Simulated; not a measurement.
# Zr3SnO8: the band gap up the ladder of functionals

An exercise on one series of results from a longer session: the logs are not shown, and one member is left open.

The runs shown are made with an electronic-structure code. PAW datasets, plane waves. (Calculated; spin-unpolarised; the phase may be known or hypothetical.)

### The cell

The cell was relaxed beforehand with r2SCAN.

Space group Pmm2 (No. 25), orthorhombic; a = 3.576 Å, b = 7.219 Å, c = 5.293 Å in the conventional setting, 11.39 Å³ an atom. Zr has 4 O at 2.04–2.08 Å; Zr has 4 O at 2.06–2.10 Å; O has 2 Zr at 2.08 Å; O has 1 Sn at 2.02 Å and 1 Zr at 2.10 Å; O has 2 Zr at 2.05 Å.

The structure in full:

```cif
data_structure
_symmetry_space_group_name_H-M 'Pmm2'
_symmetry_Int_Tables_number 25
_cell_length_a 3.5762
_cell_length_b 7.2187
_cell_length_c 5.2926
_cell_angle_alpha 90.000
_cell_angle_beta 90.000
_cell_angle_gamma 90.000
_cell_volume 136.63
loop_
_atom_site_label
_atom_site_type_symbol
_atom_site_symmetry_multiplicity
_atom_site_Wyckoff_symbol
_atom_site_fract_x
_atom_site_fract_y
_atom_site_fract_z
_atom_site_occupancy
Zr1 Zr 2 h 0.50000 0.24808 0.49910 1
Zr2 Zr 1 a 0.00000 0.00000 0.99416 1
O1 O 1 c 0.50000 0.00000 0.30037 1
O2 O 2 g 0.00000 0.25310 0.18787 1
O3 O 2 g 0.00000 0.24546 0.68908 1
O4 O 1 c 0.50000 0.00000 0.80246 1
Sn1 Sn 1 b 0.00000 0.50000 0.00814 1
O5 O 1 d 0.50000 0.50000 0.32286 1
O6 O 1 d 0.50000 0.50000 0.81992 1
```

The first run:

input.yaml reads:

```yaml
crystal:
  lattice:
    - [3.5762441785, 0.0, 0.0]
    - [0.0, 7.218695287, 0.0]
    - [0.0, 0.0, 5.2926017849]
  atoms:
    - { symbol: Zr, position: [0.5, 0.2480807798, 0.4990964202] }
    - { symbol: Zr, position: [0.0, 0.0, -0.0058403331] }
    - { symbol: O, position: [0.5, 0.0, 0.3003714204] }
    - { symbol: O, position: [0.0, 0.2531049155, 0.1878721092] }
    - { symbol: O, position: [0.0, 0.2454554342, 0.689077886] }
    - { symbol: O, position: [0.5, 0.0, 0.8024580756] }
    - { symbol: Zr, position: [0.5, 0.7519192202, 0.4990964202] }
    - { symbol: Sn, position: [0.0, 0.5, 0.0081378363] }
    - { symbol: O, position: [0.5, 0.5, 0.3228580845] }
    - { symbol: O, position: [0.0, 0.7468950845, 0.1878721092] }
    - { symbol: O, position: [0.0, 0.7545445658, 0.689077886] }
    - { symbol: O, position: [0.5, 0.5, 0.8199220853] }
kpoints:
  mp_grid: { grid: [8, 4, 6] }
  band_path:
    path:
      - [[0.0, 0.0, 0.0], [0.5, 0.0, 0.0], [0.5, 0.5, 0.0], [0.0, 0.5, 0.0], [0.0, 0.0, 0.0], [0.0, 0.0, 0.5], [0.5, 0.0, 0.5], [0.5, 0.5, 0.5], [0.0, 0.5, 0.5], [0.0, 0.0, 0.5]]
      - [[0.5, 0.0, 0.0], [0.5, 0.0, 0.5]]
      - [[0.0, 0.5, 0.0], [0.0, 0.5, 0.5]]
      - [[0.5, 0.5, 0.0], [0.5, 0.5, 0.5]]
    npoints: 10
hamiltonian:
  xc: pbe
scf:
  occupations: { method: fermi_dirac, width: 0.02 }
  n_extra_bands: 7
output:
  forces: true
  stress: true
  eigenvalues: true
```

Steps of the session up to this table: PBE band path; r2SCAN; HSE06 at the same geometry; PBE+SOC; PBE0 at the same geometry.

One of the session's tables, all rows but one given; the rest of the session is left out.

| level | gap (eV) |
| --- | --- |
| PBE | 2.90 |
| r2SCAN | ? |
| HSE06 | 4.44 |
| PBE+SOC | 2.90 |
| PBE0 | 5.18 |

Estimate the missing values for r2SCAN.

The run gave: gap (eV): 3.46. In the column «gap (eV)» it lies between PBE+SOC (2.90) and HSE06 (4.44).

Meshes: PBE 8×4×6, r2SCAN 8×4×6, HSE06 4×2×4, PBE+SOC 8×4×6, PBE0 4×2×4

Against HSE06, PBE is short by 1.54 eV, at 65 % of it, and r2SCAN 78 %. PBE0 lies 0.74 eV above HSE06, which differs from it by screening the long-range exchange.

To keep in mind: Warnings in the runs' records: stress exchange threshold loose, stress scf threshold loose.

Time and hardware: 5 timed runs behind this (inputs of 12 atoms) needed 7.8 to 62 s of wall time each (median 9.6 s), on one NVIDIA H100 GPU, with 2 threads of AMD EPYC 7R13 (Zen 3). For example: PBE band structure, 7.8 s; r2SCAN single point, 8.1 s; HSE06 single point, 55 s; PBE0 single point, 62 s. Each time covers all that its run computed. The hosts were shared, and the program was a development build.
